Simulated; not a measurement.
# Ge (buck sheet): nanoribbons

The question, for Ge (buck sheet): how edge energy and gap follow a ribbon's edge and width; the parent structure is relaxed first.

Method: DFT PBEsol, scalar-relativistic, plane waves, PAW.

## Step 1: The structure to begin with

The structure is trigonal, space group P-3m1 (No. 164). Conventional cell: a = 3.812 Å, b = 3.812 Å, c = 18.000 Å, α = 90.00°, β = 90.00°, γ = 120.00°. Around Ge (site symmetry 3m) lie 3 Ge at 2.26 Å.

Structure file:

```
Ge
1.0
     3.81177    0.00000    0.00000
    -1.90589    3.30109    0.00000
     0.00000    0.00000   18.00000
Ge
2
Direct
  0.33333 0.66667 0.50000
  0.66667 0.33333 0.52757
```

## Step 2: Probe: one point at the start

Contents of input.yaml:

```yaml
crystal:
  lattice:
    - [3.811772, 0.0, 0.0]
    - [-1.905886, 3.301092, 0.0]
    - [0.0, 0.0, 18.0]
  atoms:
    - { symbol: Ge, position: [0.33333333, 0.66666667, 0.5] }
    - { symbol: Ge, position: [0.66666667, 0.33333333, 0.52757333] }
  periodic: [true, true, false]
basis:
  ecutwfc: 420
kpoints:
  mp_grid: { grid: [6, 6, 1] }
hamiltonian:
  xc: pbesol
scf:
  occupations: { method: gaussian, width: 0.1 }
output:
  forces: true
  stress: true
  eigenvalues: true
```

On the command line:

```
$ dft run input.yaml --threads 4 --pin off --max-ram 11264MiB --backend cpu --events-out ev --progress --plain --runs-dir out
```

The program printed (excerpt; [...] marks lines left out):

```text
[...]
SCF converged after 6 iterations
Free energy (F): -8505.573956 eV
[...]
E sigma→0 (E₀):  -8505.570822 eV
Entropy (-TS):   -0.006269 eV (-3.134 meV/atom)
Fermi energy:    -4.434466 eV
[...]
--- Forces (eV/Å), atoms counted from 1 ---
  atom   1  Ge     0.00000000    -0.00000000    -0.78869409
  atom   2  Ge     0.00000000     0.00000000     0.78869409
[...]
--- 2D stress c σ (N/m, compression-positive) ---
        5.591240      -0.000000       0.000000
       -0.000000       5.591240       0.000000
        0.000000       0.000000       0.000000
  P = ½ c Tr σ = 5.5912 N/m
--- Band table (eV; the first three rows and the last of 7) ---
  k-point 0: bands = ["-29.2590", "-29.2590", "-29.1954", "-29.1883", "-29.1883", "-28.9784", "-28.8882", "-28.8882", "-28.8827", "-28.8827", "-16.9536", "-8.0885", "-5.1664", "-5.1664", "-3.1669", "-1.8663", "-0.3937", "-0.3937"]
[...]
```

It took 1.6 s on 4 threads of Intel Xeon 6975P-C (Granite Rapids), shared host; peak memory 0.59 GiB.

Read-out: largest force 0.79 eV/Å, gap on this mesh none (metal). Stress or forces are large, so a loose relaxation on a coarse mesh comes first.

## Step 3: Coarse relaxation

Edit input.yaml of step 2 so:

```diff
@@ -21 +21,6 @@
   eigenvalues: true
+relax:
+  adjacent_minimum: "off"
+  f_tol: 0.05
+  max_steps: 80
+  cell: { stress_2d_tol: 0.02 }
```

On the command line:

```
$ dft run input.yaml --threads 4 --pin off --max-ram 11264MiB --backend cpu --events-out ev --progress --plain --runs-dir out
```

The program printed:

```text
Warning: crystal.periodic: the lattice vector that does not repeat stood 0.000° off the slab's normal, 18.000 Å along it as the deck builds it. The run solves the slab on a vector along the normal, 24.793 Å long, with every atom where it was (on the deck's vector they left 17.50 Å outside them, and the widest stretch free of ions among them is 0.50 Å). A fractional position that the run reports is one of the run's cell, which starts as this one, and not of the deck's: it goes into a deck with that cell's vectors. The slab on that cell runs as it stands in a deck that lists each atom with its symbol and moment, types crystal.periodic and leaves out crystal.checkpoint, crystal.saddle_side, crystal.structure_sha256, crystal.space_group, crystal.setting, crystal.reduce_to_primitive, crystal.supercell, crystal.defects and each atom's wyckoff. Where those keys changed the vectors of the plane, lay the indices of each lattice_plane and lattice_line anew on these rows. Along the normal they count this vector already. An outside_sphere can name other atoms there (type this run's as sites). In the order of the run's atom list the slab is: crystal.lattice: [[3.811772, 0.0, 0.0], [-1.905886, 3.301092, 0.0], [0.0, -0.0, 24.79263988]]; position: [0.3333333299999999, 0.6666666699999999, 0.36301095984781434]; position: [0.6666666699999999, 0.3333333299999999, 0.3830298018268154];
Warning: RAYON_NUM_THREADS=4 ignored (pool sized by the plan → 4); use --threads N
crystal.periodic: the lattice vector that does not repeat stood 0.000° off the slab's normal, 18.000 Å along it as the deck builds it. The run solves the slab on a vector along the normal, 24.793 Å long, with every atom where it was (on the deck's vector they left 17.50 Å outside them, and the widest stretch free of ions among them is 0.50 Å). A fractional position that the run reports is one of the run's cell, which starts as this one, and not of the deck's: it goes into a deck with that cell's vectors. The slab on that cell runs as it stands in a deck that lists each atom with its symbol and moment, types crystal.periodic and leaves out crystal.checkpoint, crystal.saddle_side, crystal.structure_sha256, crystal.space_group, crystal.setting, crystal.reduce_to_primitive, crystal.supercell, crystal.defects and each atom's wyckoff. Where those keys changed the vectors of the plane, lay the indices of each lattice_plane and lattice_line anew on these rows. Along the normal they count this vector already. An outside_sphere can name other atoms there (type this run's as sites). In the order of the run's atom list the slab is: crystal.lattice: [[3.811772, 0.0, 0.0], [-1.905886, 3.301092, 0.0], [0.0, -0.0, 24.79263988]]; position: [0.3333333299999999, 0.6666666699999999, 0.36301095984781434]; position: [0.6666666699999999, 0.3333333299999999, 0.3830298018268154];
Engine: dft, x86_64-unknown-linux-gnu
Pseudopotentials: kind: paw
Pseudopotential: Ge, paw, valence charge 14, recommended cutoff 420 eV (normal), Ge.paw
Functional definition: PBEsol
  exchange = pbesol_x
  correlation = pbesol_c
Crystal: 2 atoms, lattice volume = 311.966 Å³
Basis set: ecut = 420 eV, 6107 PW (Γ), exchange–correlation on 54×54×360 points (8 copies of the dense FFT grid, shifted against one another)
Bands: 18, of which v1, the nominal top of the filled ones, is band 14 counted from 1 (13 counted from 0)
Symmetry: 12 space group operations
Space group: P-3m1 (ITA 164), of the structure as read, at distance tolerance 6.8e-5 Å
k-points: 7 of 36
Non-local potential: Ge, projectors of the file, l = 0: 2, l = 1: 2, l = 2: 3, l = 3: 1
PAW form: soft (Blöchl's): semilocal exchange-correlation on the pseudo side does not see the compensation charge
PAW frozen core: Ge, regenerated for the run's functional, and the local potential with it (the file was generated under x = pbe(κ = 0.804, μ = 0.2195149727645171), c = pbe(β = 0.06672455060314922))
PAW one-centre angular grid: Ge, 590 points (default); XC on 64 Gauss nodes
Initial density: superposition of atomic densities (neutral atoms: chi_scale 0, normalization atom), corrected by the library's trained network
Initial wavefunctions: pseudopotential atomic-orbital guess
Functional: x = pbesol(κ = 0.804, μ = 0.12345679012345678), c = pbesol(β = 0.046)
SCF iter   1: F=—  HF=-8505.574611 eV  |F-HF|=—  |Δ(HF+E_count)|=         —  Δρ=6.83e-4  dr2=1.23e-3  ethr=1.77e-3  ⟨swp⟩=8.3  Hψ=767  notcnv=0
preconditioner: auto → LDOS  [metal: Δε(μ)=0.000 eV  Ē_g=22.913 eV  σ=0.100 eV  W_gap=0.00  n_scr=14 (ndim 8)  ℏωp=11.1 eV  f_vac=0.809  D(μ)=1.25/eV (n_scr^D=6)  β→1.0]
SCF iter   2: F=—  HF=-8505.574332 eV  |F-HF|=—  |Δ(HF+E_count)|=   2.80e-4  Δρ=3.77e-4  dr2=2.36e-4  ethr=4.39e-6  ⟨swp⟩=4.1  Hψ=412  notcnv=0
SCF iter   3: F=—  HF=-8505.573966 eV  |F-HF|=—  |Δ(HF+E_count)|=   3.66e-4  Δρ=1.52e-4  dr2=5.84e-5  ethr=8.44e-7  ⟨swp⟩=3.0  Hψ=235  notcnv=0
SCF iter   4: F=—  HF=-8505.573954 eV  |F-HF|=—  |Δ(HF+E_count)|=   1.22e-5  Δρ=3.04e-5  dr2=3.72e-6  ethr=2.09e-7  ⟨swp⟩=3.0  Hψ=250  notcnv=0
SCF iter   5: F=—  HF=-8505.573956 eV  |F-HF|=—  |Δ(HF+E_count)|=   2.05e-6  Δρ=9.67e-6  dr2=5.20e-7  ethr=1.33e-8  ⟨swp⟩=3.7  Hψ=268  notcnv=0
iter 6 did not close the SCF: its close was put off until two iterations running show no level that it waits for move by more than its bar (scf_convergence_deferred on its scf_iter line)
SCF iter   6: F=-8505.573956 eV  HF=-8505.573956 eV  |F-HF|=5.80e-9  |Δ(HF+E_count)|=   4.54e-7  Δρ=3.24e-6  dr2=3.61e-8  ethr=3.57e-10  ⟨swp⟩=12.4  Hψ=721  notcnv=0
SCF iter   7: F=-8505.573956 eV  HF=-8505.573956 eV  |F-HF|=4.45e-9  |Δ(HF+E_count)|=   8.49e-9  Δρ=5.54e-7  dr2=9.84e-10  ethr=1.29e-10  ⟨swp⟩=3.0  Hψ=443  notcnv=0
SCF 1 converged in 7 iterations: F = -8505.573956 eV  dr2 = 9.84e-10
relax step   1: F+E_penalty+E_count = -8505.57395613 eV  Δ(F+E_penalty+E_count) = +0.000e0 eV  max|allowed force component| = 7.887e-1 eV/Å  Δτ_max = 0.0000 Å  P = +5.591 N/m  Ω = 311.966 Å³  fix = [c, alpha, beta]  reactions: c +0.000 N/m  (7 SCF iters, dr2 threshold 1.00e-7 eV, accepted)
Crystal: 2 atoms, lattice volume = 328.382 Å³
Basis set: ecut = 420 eV, 6491 PW (Γ), exchange–correlation on 54×54×360 points (8 copies of the dense FFT grid, shifted against one another)
Initial density: handed on by an earlier stage of this run
Initial wavefunctions: those handed on with the density
iter 1 solved again at ethr=3.58e-5 eV; its pass at ethr=3.10e-3 eV (dr2=1.00e-2 eV) is discarded
SCF iter   1: F=—  HF=-8505.762078 eV  |F-HF|=—  |Δ(HF+E_count)|=         —  Δρ=1.46e-3  dr2=1.04e-2  ethr=3.58e-5  ⟨swp⟩=2.0  Hψ=841  notcnv=0
preconditioner: auto → LDOS  [metal: Δε(μ)=0.000 eV  Ē_g=8.923 eV  σ=0.100 eV  W_gap=0.00  n_scr=14 (ndim 8)  ℏωp=5.8 eV  f_vac=0.807  D(μ)=1.25/eV (n_scr^D=6)  β→1.0]
SCF iter   2: F=—  HF=-8505.759649 eV  |F-HF|=—  |Δ(HF+E_count)|=   2.43e-3  Δρ=7.05e-4  dr2=1.75e-3  ethr=3.58e-5  ⟨swp⟩=2.7  Hψ=251  notcnv=0
SCF iter   3: F=—  HF=-8505.759301 eV  |F-HF|=—  |Δ(HF+E_count)|=   3.48e-4  Δρ=1.44e-4  dr2=1.43e-4  ethr=6.26e-6  ⟨swp⟩=2.7  Hψ=249  notcnv=0
SCF iter   4: F=—  HF=-8505.759275 eV  |F-HF|=—  |Δ(HF+E_count)|=   2.59e-5  Δρ=5.50e-5  dr2=1.30e-5  ethr=5.09e-7  ⟨swp⟩=2.9  Hψ=234  notcnv=0
SCF iter   5: F=—  HF=-8505.759278 eV  |F-HF|=—  |Δ(HF+E_count)|=   3.33e-6  Δρ=3.25e-5  dr2=2.98e-6  ethr=4.63e-8  ⟨swp⟩=2.0  Hψ=227  notcnv=0
iter 6 did not close the SCF: its close was put off until two iterations running show no level that it waits for move by more than its bar (scf_convergence_deferred on its scf_iter line)
SCF iter   6: F=-8505.759275 eV  HF=-8505.759275 eV  |F-HF|=2.82e-7  |Δ(HF+E_count)|=   3.31e-6  Δρ=4.13e-6  dr2=8.73e-8  ethr=7.14e-10  ⟨swp⟩=9.3  Hψ=862  notcnv=0
SCF iter   7: F=-8505.759275 eV  HF=-8505.759275 eV  |F-HF|=6.81e-9  |Δ(HF+E_count)|=   2.98e-7  Δρ=5.48e-7  dr2=1.06e-9  ethr=3.12e-10  ⟨swp⟩=4.4  Hψ=498  notcnv=0
SCF 2 converged in 7 iterations: F = -8505.759275 eV  dr2 = 1.06e-9
relax step   2: F+E_penalty+E_count = -8505.75927522 eV  Δ(F+E_penalty+E_count) = -1.853e-1 eV  max|allowed force component| = 4.799e-1 eV/Å  Δτ_max = 0.0233 Å  P = +2.185 N/m  Ω = 328.382 Å³  energy of the carried Pulay correction = -3.991e-4 eV  fix = [c, alpha, beta]  reactions: c +0.000 N/m  (7 SCF iters, dr2 threshold 2.00e-7 eV, accepted)
Crystal: 2 atoms, lattice volume = 337.712 Å³
Basis set: ecut = 420 eV, 6671 PW (Γ), exchange–correlation on 54×54×360 points (8 copies of the dense FFT grid, shifted against one another)
iter 1 solved again at ethr=1.44e-5 eV; its pass at ethr=3.10e-3 eV (dr2=4.04e-3 eV) is discarded
SCF iter   1: F=—  HF=-8505.820485 eV  |F-HF|=—  |Δ(HF+E_count)|=         —  Δρ=1.56e-3  dr2=4.05e-3  ethr=1.44e-5  ⟨swp⟩=2.3  Hψ=858  notcnv=0
preconditioner: auto → LDOS  [metal: Δε(μ)=0.000 eV  Ē_g=8.654 eV  σ=0.100 eV  W_gap=0.00  n_scr=14 (ndim 8)  ℏωp=5.7 eV  f_vac=0.803  D(μ)=1.25/eV (n_scr^D=6)  β→1.0]
SCF iter   2: F=—  HF=-8505.820529 eV  |F-HF|=—  |Δ(HF+E_count)|=   4.41e-5  Δρ=3.45e-4  dr2=3.78e-4  ethr=1.44e-5  ⟨swp⟩=2.0  Hψ=225  notcnv=0
SCF iter   3: F=—  HF=-8505.820421 eV  |F-HF|=—  |Δ(HF+E_count)|=   1.08e-4  Δρ=1.17e-4  dr2=4.34e-5  ethr=1.35e-6  ⟨swp⟩=3.0  Hψ=248  notcnv=0
SCF iter   4: F=—  HF=-8505.820391 eV  |F-HF|=—  |Δ(HF+E_count)|=   3.00e-5  Δρ=3.65e-5  dr2=4.86e-6  ethr=1.55e-7  ⟨swp⟩=2.1  Hψ=226  notcnv=0
SCF iter   5: F=—  HF=-8505.820391 eV  |F-HF|=—  |Δ(HF+E_count)|=   1.27e-7  Δρ=1.36e-5  dr2=4.55e-7  ethr=1.74e-8  ⟨swp⟩=3.0  Hψ=245  notcnv=0
SCF iter   6: F=-8505.820391 eV  HF=-8505.820391 eV  |F-HF|=1.13e-7  |Δ(HF+E_count)|=   2.83e-7  Δρ=3.69e-6  dr2=5.21e-8  ethr=7.14e-10  ⟨swp⟩=10.3  Hψ=697  notcnv=0
SCF 3 converged in 6 iterations: F = -8505.820391 eV  dr2 = 5.21e-8
relax step   3: F+E_penalty+E_count = -8505.82039118 eV  Δ(F+E_penalty+E_count) = -6.112e-2 eV  max|allowed force component| = 1.356e-2 eV/Å  Δτ_max = 0.0609 Å  P = +0.414 N/m  Ω = 337.712 Å³  energy of the carried Pulay correction = -6.170e-4 eV  fix = [c, alpha, beta]  reactions: c +0.000 N/m  (6 SCF iters, dr2 threshold 2.00e-7 eV, accepted)
Crystal: 2 atoms, lattice volume = 340.643 Å³
Basis set: ecut = 420 eV, 6719 PW (Γ), exchange–correlation on 54×54×360 points (8 copies of the dense FFT grid, shifted against one another)
iter 1 solved again at ethr=9.49e-7 eV; its pass at ethr=3.10e-3 eV (dr2=2.66e-4 eV) is discarded
SCF iter   1: F=—  HF=-8505.822251 eV  |F-HF|=—  |Δ(HF+E_count)|=         —  Δρ=1.94e-4  dr2=2.78e-4  ethr=9.49e-7  ⟨swp⟩=3.0  Hψ=778  notcnv=0
preconditioner: auto → LDOS  [metal: Δε(μ)=0.000 eV  Ē_g=8.615 eV  σ=0.100 eV  W_gap=0.00  n_scr=14 (ndim 8)  ℏωp=5.7 eV  f_vac=0.803  D(μ)=1.25/eV (n_scr^D=6)  β→1.0]
SCF iter   2: F=—  HF=-8505.822149 eV  |F-HF|=—  |Δ(HF+E_count)|=   1.03e-4  Δρ=1.09e-4  dr2=4.52e-5  ethr=9.49e-7  ⟨swp⟩=3.3  Hψ=245  notcnv=0
SCF iter   3: F=—  HF=-8505.822125 eV  |F-HF|=—  |Δ(HF+E_count)|=   2.38e-5  Δρ=2.27e-5  dr2=4.11e-6  ethr=1.61e-7  ⟨swp⟩=2.7  Hψ=223  notcnv=0
SCF iter   4: F=—  HF=-8505.822125 eV  |F-HF|=—  |Δ(HF+E_count)|=   2.09e-7  Δρ=1.04e-5  dr2=4.03e-7  ethr=1.47e-8  ⟨swp⟩=2.9  Hψ=241  notcnv=0
SCF iter   5: F=-8505.822125 eV  HF=-8505.822125 eV  |F-HF|=1.53e-7  |Δ(HF+E_count)|=   1.02e-7  Δρ=4.92e-6  dr2=7.66e-8  ethr=7.14e-10  ⟨swp⟩=10.3  Hψ=747  notcnv=0
SCF 4 converged in 5 iterations: F = -8505.822125 eV  dr2 = 7.66e-8
relax step   4: F+E_penalty+E_count = -8505.82212519 eV  Δ(F+E_penalty+E_count) = -1.734e-3 eV  max|allowed force component| = 8.000e-5 eV/Å  Δτ_max = 0.0015 Å  P = +0.082 N/m  Ω = 340.643 Å³  energy of the carried Pulay correction = -6.842e-4 eV  fix = [c, alpha, beta]  reactions: c +0.000 N/m  (5 SCF iters, dr2 threshold 2.00e-7 eV, accepted)
Crystal: 2 atoms, lattice volume = 341.401 Å³
Basis set: ecut = 420 eV, 6731 PW (Γ), exchange–correlation on 54×54×360 points (8 copies of the dense FFT grid, shifted against one another)
iter 1 solved again at ethr=7.49e-8 eV; its pass at ethr=3.10e-3 eV (dr2=2.10e-5 eV) is discarded
SCF iter   1: F=—  HF=-8505.822221 eV  |F-HF|=—  |Δ(HF+E_count)|=         —  Δρ=5.25e-5  dr2=2.17e-5  ethr=7.49e-8  ⟨swp⟩=3.0  Hψ=764  notcnv=0
preconditioner: auto → LDOS  [metal: Δε(μ)=0.000 eV  Ē_g=8.614 eV  σ=0.100 eV  W_gap=0.00  n_scr=14 (ndim 8)  ℏωp=5.7 eV  f_vac=0.803  D(μ)=1.25/eV (n_scr^D=6)  β→1.0]
SCF iter   2: F=—  HF=-8505.822183 eV  |F-HF|=—  |Δ(HF+E_count)|=   3.84e-5  Δρ=2.96e-5  dr2=3.28e-6  ethr=7.49e-8  ⟨swp⟩=3.1  Hψ=237  notcnv=0
SCF iter   3: F=—  HF=-8505.822187 eV  |F-HF|=—  |Δ(HF+E_count)|=   4.31e-6  Δρ=8.36e-6  dr2=4.39e-7  ethr=1.17e-8  ⟨swp⟩=2.6  Hψ=235  notcnv=0
SCF iter   4: F=—  HF=-8505.822187 eV  |F-HF|=—  |Δ(HF+E_count)|=   2.01e-8  Δρ=4.04e-6  dr2=6.33e-8  ethr=1.57e-9  ⟨swp⟩=2.7  Hψ=234  notcnv=0
SCF iter   5: F=-8505.822187 eV  HF=-8505.822187 eV  |F-HF|=6.61e-9  |Δ(HF+E_count)|=   1.66e-9  Δρ=9.59e-7  dr2=6.90e-9  ethr=5.44e-11  ⟨swp⟩=9.4  Hψ=725  notcnv=0
SCF 5 converged in 5 iterations: F = -8505.822187 eV  dr2 = 6.90e-9
relax step   5: F+E_penalty+E_count = -8505.82218717 eV  Δ(F+E_penalty+E_count) = -6.198e-5 eV  max|allowed force component| = 8.198e-4 eV/Å  Δτ_max = 0.0009 Å  P = +0.002 N/m  Ω = 341.401 Å³  energy of the carried Pulay correction = -7.014e-4 eV  fix = [c, alpha, beta]  reactions: c +0.000 N/m  (5 SCF iters, dr2 threshold 1.52e-8 eV, accepted)
Initial wavefunctions: pseudopotential atomic-orbital guess (no wavefunctions were taken with the density)
iter 1 solved again at ethr=4.86e-7 eV; its pass at ethr=3.10e-3 eV (dr2=1.36e-4 eV) is discarded
SCF iter   1: F=—  HF=-8505.781643 eV  |F-HF|=—  |Δ(HF+E_count)|=         —  Δρ=7.78e-4  dr2=6.97e-5  ethr=4.86e-7  ⟨swp⟩=4.1  Hψ=1141  notcnv=0
preconditioner: auto → LDOS  [metal: Δε(μ)=0.000 eV  Ē_g=8.556 eV  σ=0.100 eV  W_gap=0.00  n_scr=14 (ndim 8)  ℏωp=5.7 eV  f_vac=0.802  D(μ)=1.25/eV (n_scr^D=6)  β→1.0]
SCF iter   2: F=—  HF=-8505.823176 eV  |F-HF|=—  |Δ(HF+E_count)|=   4.15e-2  Δρ=5.08e-5  dr2=2.15e-5  ethr=2.49e-7  ⟨swp⟩=3.6  Hψ=212  notcnv=0
SCF iter   3: F=—  HF=-8505.822968 eV  |F-HF|=—  |Δ(HF+E_count)|=   2.08e-4  Δρ=3.11e-5  dr2=2.92e-6  ethr=7.66e-8  ⟨swp⟩=2.7  Hψ=206  notcnv=0
SCF iter   4: F=—  HF=-8505.823186 eV  |F-HF|=—  |Δ(HF+E_count)|=   2.18e-4  Δρ=1.13e-5  dr2=3.91e-7  ethr=1.04e-8  ⟨swp⟩=2.4  Hψ=239  notcnv=0
SCF iter   5: F=—  HF=-8505.823191 eV  |F-HF|=—  |Δ(HF+E_count)|=   4.94e-6  Δρ=2.95e-6  dr2=1.95e-8  ethr=1.40e-9  ⟨swp⟩=2.9  Hψ=275  notcnv=0
SCF iter   6: F=—  HF=-8505.823192 eV  |F-HF|=—  |Δ(HF+E_count)|=   1.06e-6  Δρ=6.15e-7  dr2=1.43e-9  ethr=6.98e-11  ⟨swp⟩=3.1  Hψ=291  notcnv=0
SCF iter   7: F=—  HF=-8505.823192 eV  |F-HF|=—  |Δ(HF+E_count)|=   1.33e-7  Δρ=1.55e-7  dr2=1.80e-10  ethr=5.11e-12  ⟨swp⟩=2.9  Hψ=200  notcnv=0
SCF iter   8: F=-8505.823192 eV  HF=-8505.823192 eV  |F-HF|=3.91e-10  |Δ(HF+E_count)|=   6.71e-9  Δρ=2.49e-8  dr2=2.70e-12  ethr=1.00e-12  ⟨swp⟩=9.0  Hψ=826  notcnv=0
SCF 6 converged in 8 iterations: F = -8505.823192 eV  dr2 = 2.70e-12
relax step   6: F+E_penalty+E_count = -8505.82319190 eV  Δ(F+E_penalty+E_count) = -1.005e-3 eV  max|allowed force component| = 5.246e-4 eV/Å  Δτ_max = 0.0000 Å  P = +0.018 N/m  Ω = 341.401 Å³  fix = [c, alpha, beta]  reactions: c +0.000 N/m  stress off target by 1.80e-2 N/m on what of the cell is left free  SCF on the basis re-selected at this cell (its energy is not comparable with the rows above)  (8 SCF iters)
basis re-selected at this cell: Δ(F+E_penalty+E_count) = -1.005e-3 eV, ΔP = +0.016 N/m vs the last step (what re-selecting the basis moved, of the pressure what is left beyond the Pulay correction that the steps carried, after the strain that the cell walked since its last selection, with what the two solves' SCF thresholds leave and, on support functions, any second-order correction that the steps lacked; it is no measure of the basis error at this ecutwfc). This SCF's stress stands 1.80e-2 N/m from its target on what of the cell is left free (relax.cell.stress_2d_tol is 2.00e-2 N/m) and its largest allowed force component is 5.25e-4 eV/Å (relax.f_tol is 5.00e-2 eV/Å): within both
SCF converged after 8 iterations
Free energy (F): -8505.823192 eV
Harris-Foulkes:  -8505.823192 eV  (|F-HF|=3.91e-10)
Internal energy: -8505.816923 eV  (E = F + TS)
E sigma→0 (E₀):  -8505.820058 eV
Entropy (-TS):   -0.006269 eV (-3.134 meV/atom)
Fermi energy:    -4.527359 eV
--- Per-component energies (eV) ---
  E_band       = -654.407113
  E_kinetic    = 221.141975
  E_local      = -33311.092362  (includes V_loc(G=0)·N_el)
  E_nonlocal   = 838.201150
  E_hartree    = 16173.473738
  E_xc         = -148.462428
  E_vxc        = -127.345609  (∫ρ·V_xc dr)
  E_paw        = -3955.840111  (= ΣΔE_a)
  E_vpaw       = -622.260267  (= ΣTr[D̂ρ^β])
  E_aug_tail   = 0.000629  (compensation charges beyond the density's cutoff)
  E_ewald      = 11674.924613
  E_core_change = 1.835872  (= ΣΔE_core)
  E_smearing   = -0.006269  (= −TS)
  E_closure    = 0.000000  (closes the sum)
  Σ components = -8505.823192   (vs F -8505.823192, Δ=0.00e0)
--- Forces (eV/Å), atoms counted from 1 ---
  atom   1  Ge     0.00000000    -0.00000000    -0.00052456
  atom   2  Ge     0.00000000     0.00000000     0.00052456
  max |Σ_I F_I| component: 9.25e-18 eV/Å
--- 2D stress c σ (N/m, compression-positive) ---
        0.017990      -0.000000      -0.000000
       -0.000000       0.017990      -0.000000
       -0.000000      -0.000000       0.000000
  P = ½ c Tr σ = 0.0180 N/m
--- Band table (eV; the first three rows and the last of 7) ---
  k-point 0: bands = ["-29.0557", "-29.0557", "-29.0016", "-29.0016", "-28.9969", "-28.9141", "-28.7988", "-28.7988", "-28.7652", "-28.7652", "-16.0227", "-8.0545", "-4.9988", "-4.9988", "-3.8859", "-2.1363", "-0.6084", "-0.6084"]
  k-point 1: bands = ["-29.0689", "-29.0669", "-29.0183", "-28.9863", "-28.9726", "-28.8980", "-28.8259", "-28.8250", "-28.7484", "-28.7391", "-15.7103", "-8.4590", "-6.7206", "-5.5503", "-2.4620", "-2.0277", "-0.3701", "0.1634"]
  k-point 2: bands = ["-29.0789", "-29.0777", "-29.0399", "-28.9683", "-28.9586", "-28.8696", "-28.8508", "-28.8442", "-28.7415", "-28.7116", "-14.8142", "-10.5819", "-6.3928", "-6.3103", "-3.1521", "-2.3920", "0.1885", "1.1666"]
  k-point 6: bands = ["-29.1108", "-29.0597", "-29.0597", "-28.9556", "-28.8895", "-28.8895", "-28.8804", "-28.8131", "-28.8131", "-28.6635", "-12.8672", "-12.8672", "-8.4427", "-4.5274", "-4.5274", "-0.1201", "1.9410", "1.9410"]
--- Relaxed structure (5 steps of the walk, 5 accepted, 1 SCFs on fresh bases) ---
  F+E_penalty+E_count = -8505.82319190 eV   max|allowed force component| = 5.246e-4 eV/Å   (the final SCF, on the basis selected at the relaxed cell)
  cell:  # Å, volume = 341.4012 Å³
    - [3.9875469616349073, 5.772940272524136e-34, 4.130762071608671e-82]
    - [-1.9937734808174536, 3.4533169675592816, 3.207612845592394e-81]
    - [2.6867422012194054e-81, 2.564176425803255e-80, 24.79263988]
  atoms:
    - { symbol: Ge, position: [0.3333333333333333, 0.6666666666666667, 0.3597111774291257] }
    - { symbol: Ge, position: [0.6666666666666666, 0.3333333333333333, 0.38632958424550407] }
```

It took 5 s on 4 threads of Intel Xeon 6975P-C (Granite Rapids), shared host; peak memory 0.64 GiB.

The steps of the relaxation:

```
step  energy from step 1 (eV/cell)  largest force component (eV/Å)  pressure (GPa)  volume (Å³)
   1                        0.0000                          0.7887             n/a       311.97
   2                       -0.1853                          0.4799             n/a       328.38
   3                       -0.2464                          0.0136             n/a       337.71
   4                       -0.2482                          0.0001             n/a       340.64
   5                       -0.2482                          0.0008             n/a       341.40
   6                       -0.2492                          0.0005             n/a       341.40
```

Step 1 is the start. Step 6 repeats the geometry before it on a plane-wave basis chosen anew for that cell, so its energy need not be comparable with the rows above.

|  | before | after | change |
| --- | --- | --- | --- |
| a (Å) | 3.812 | 3.988 | +4.6 % |
| b (Å) | 3.812 | 3.988 | +4.6 % |
| shortest distance (Å) | 2.256 | 2.395 | +6.2 % |
| space group (0.01 Å) | P-3m1 | P-3m1 | same |

Forces and stress were held to the start's 12 operations: a distortion of lower symmetry was not tested.

(Part 1 of 4 ends here.)
